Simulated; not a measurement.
# Nd in [Kr] 4d10 4f4 5s2 5p4 6s2 5d2: an all-electron calculation

Aim: the levels, the sizes of the orbitals and the parts of the energy of neutral neodymium.

Program: a radial shooting solver on a logarithmic mesh, Libxc functionals. Level of theory: scalar-relativistic Kohn-Sham, Wu-Cohen GGA, spin-polarised, spherical densities, finite nucleus; open shells are filled with parallel spins first. These are calculated values, not measurements, unless marked.

## (1) What is computed

| Quantity | Value |
| --- | --- |
| element | neodymium (Z = 60) |
| charge | 0 |
| electrons | 60 |
| configuration | [Kr] 4d10 4f4 5s2 5p4 6s2 5d2 |
| nuclear rms radius | 4.9123 fm |

The outer shells:

Nd
```
[Kr] core
4d [↑↓][↑↓][↑↓][↑↓][↑↓]
4f [↑ ][↑ ][↑ ][↑ ][  ][  ][  ]
5s [↑↓]
5p [↑↓][↑ ][↑ ]
6s [↑↓]
5d [↑ ][↑ ][  ][  ][  ]
```

In the logs a row gives level, spin channel, occupation and eigenvalue; Etot, Ekin, Encl (electron-nucleus), Eh (Hartree) and Exc are energies, all in hartree; err is the last residual, it the number of iterations.

## (2) The calculation

The run's settings:

```text
Z 60
configuration [Kr] 4d10 4f4 5s2 5p4 6s2 5d2
relativity scalar-relativistic
functional wc,pbe
spin polarised
nucleus finite rms 4.9123 fm
c 137.035999084
```

The run is started by

```
python run_ks.py task.json out
```

This one command runs every case of the session in turn.

What it wrote:

```text
1s      1   1.0000       -1594.85871234
2s      1   1.0000        -258.09909679
2p      1   3.0000        -230.80005326
3s      1   1.0000         -56.12841181
3p      1   3.0000         -47.51540971
3d      1   5.0000         -35.54369046
4s      1   1.0000         -11.33521833
4p      1   3.0000          -8.51475075
4d      1   5.0000          -4.50336315
4f      1   4.0000          -0.27277955
5s      1   1.0000          -1.68591279
5p      1   3.0000          -0.98787368
6s      1   1.0000          -0.16631746
5d      1   2.0000          -0.16566074
1s      2   1.0000       -1594.85393989
2s      2   1.0000        -258.09373049
2p      2   3.0000        -230.79395898
3s      2   1.0000         -56.08293678
3p      2   3.0000         -47.46966558
3d      2   5.0000         -35.50638352
4s      2   1.0000         -11.21324698
4p      2   3.0000          -8.39173300
4d      2   5.0000          -4.37702425
4f      2   0.0000          -0.13518103
5s      2   1.0000          -1.52984323
5p      2   1.0000          -0.83902023
6s      2   1.0000          -0.12890724
5d      2   0.0000          -0.07318959
Etot -9621.271525545826
Ekin 10238.776421995357
Encl -23359.32139916982
Eh 3720.537075073753
Exc -221.26362344511432
err 9.254087202413522e-09
it 16
```

Residual by iteration: 3.1e+00, 1.8e+00, 6.7e-01, 3.1e-02, 4.4e-03, 2.7e-03, 3.2e-04, 5.6e-05, 3.5e-05, 1.2e-05, 6.2e-06, 2.2e-06, 5.9e-07, 4.5e-08, 9.3e-09, 9.3e-09.

## (3) Orbitals and density

Radial moments (bohr):

```csv
level,occupation,energy (eV),<r>,outermost maximum (interpolated),90 % within,nodes
1s up,1,-43398,0.02363,0.0151,0.0427,0
1s down,1,-43398,0.02363,0.0151,0.0427,0
2s up,1,-7023.2,0.1010,0.0855,0.156,1
2s down,1,-7023.1,0.1010,0.0855,0.156,1
2p up,3,-6280.4,0.08879,0.0689,0.145,0
2p down,3,-6280.2,0.08879,0.0689,0.145,0
3s up,1,-1527.3,0.2665,0.244,0.391,2
3s down,1,-1526.1,0.2663,0.244,0.391,2
3p up,3,-1293.0,0.2646,0.239,0.396,1
3p down,3,-1291.7,0.2644,0.239,0.396,1
3d up,5,-967.19,0.2418,0.196,0.378,0
3d down,5,-966.18,0.2416,0.196,0.377,0
4s up,1,-308.45,0.6077,0.565,0.873,3
4s down,1,-305.13,0.6074,0.565,0.872,3
4p up,3,-231.70,0.6436,0.590,0.936,2
4p down,3,-228.35,0.6431,0.590,0.935,2
4d up,5,-122.54,0.7077,0.619,1.06,1
4d down,5,-119.10,0.7064,0.618,1.06,1
5s up,1,-45.876,1.451,1.31,2.08,4
5s down,1,-41.629,1.457,1.31,2.10,4
5p up,3,-26.881,1.678,1.48,2.44,3
5p down,1,-22.831,1.705,1.48,2.50,3
4f up,4,-7.423,1.040,0.662,1.80,0
6s up,1,-4.526,3.952,3.44,5.76,5
5d up,2,-4.508,2.624,2.02,4.11,2
4f down,0,-3.678,1.056,0.660,1.84,0
6s down,1,-3.508,4.332,3.72,6.36,5
5d down,0,-1.992,3.195,2.18,5.25,2
```

The radial density on a logarithmic grid:

```
r (bohr)  4πr²ρ (e/bohr)
0.000835           2.337
 0.00133           5.075
 0.00211           10.64
 0.00336           21.08
 0.00534           38.23
 0.00850           60.39
  0.0134           77.23
  0.0213           76.34
  0.0339           70.13
  0.0539           92.44
  0.0858           100.5
   0.136           77.21
   0.217           90.05
   0.345           41.82
   0.549           40.81
   0.873           21.09
    1.38           8.518
    2.19           3.295
    3.48           1.142
    5.54          0.3096
    8.81         0.01688
```

Electron localisation function: r (bohr), ELF and a bar.

```
 0.000835  1.00 ##############################
  0.00133  1.00 ##############################
  0.00211  1.00 ##############################
  0.00336  1.00 ##############################
  0.00534  1.00 ##############################
  0.00850  0.99 ##############################
   0.0134  0.97 #############################
   0.0213  0.72 ######################
   0.0339  0.33 ##########
   0.0539  0.61 ##################
   0.0858  0.70 #####################
    0.136  0.34 ##########
    0.217  0.74 ######################
    0.345  0.29 #########
    0.549  0.69 #####################
    0.873  0.48 ##############
     1.38  0.46 ##############
     2.19  0.39 ############
     3.48  0.34 ##########
     5.54  0.67 ####################
     8.81  0.36 ###########
```

Slater integrals of the outer shells (eV):

```
integral  shells   value
      F0  5d, 5d   9.428
      F2  5d, 5d   4.804
      F4  5d, 5d   3.140
      F0  5d, 6s   7.158
      G2  5d, 6s   2.118
      F0  5d, 4f  12.070
      F2  5d, 4f   3.293
      F4  5d, 4f   1.686
      G1  5d, 4f   1.904
      G3  5d, 4f   1.436
```

X-ray form factor f at sin θ/λ (1/Å): 0.05: 58.49, 0.15: 51.61, 0.25: 45.11, 0.4: 36.94, 0.6: 28.98, 1: 19.50, 1.5: 14.26.

## (4) Summary of results

```
                        quantity                     value
                    total energy        -9621.2715 hartree
exchange-correlation share of it                    2.30 %
                            −T/E                    1.0642
          highest occupied level        6s down, -3.508 eV
    most extended occupied level  6s down, <r> = 4.33 bohr
 radius at density 0.001 e/bohr³                 5.35 bohr
    maxima of the radial density                         4
```

What this shows: 6 principal shells are occupied and 4 maxima appear in the radial density; where shells overlap, one shows as a shoulder or not at all. −T/E is 1.064: with relativity the kinetic term as defined here no longer equals −E. This is not the tabulated ground configuration, so its levels and sizes aren't those of the ground state, and no measured value stands beside it.

Cost: the run behind this took 0.27 s on one thread (processor not recorded).
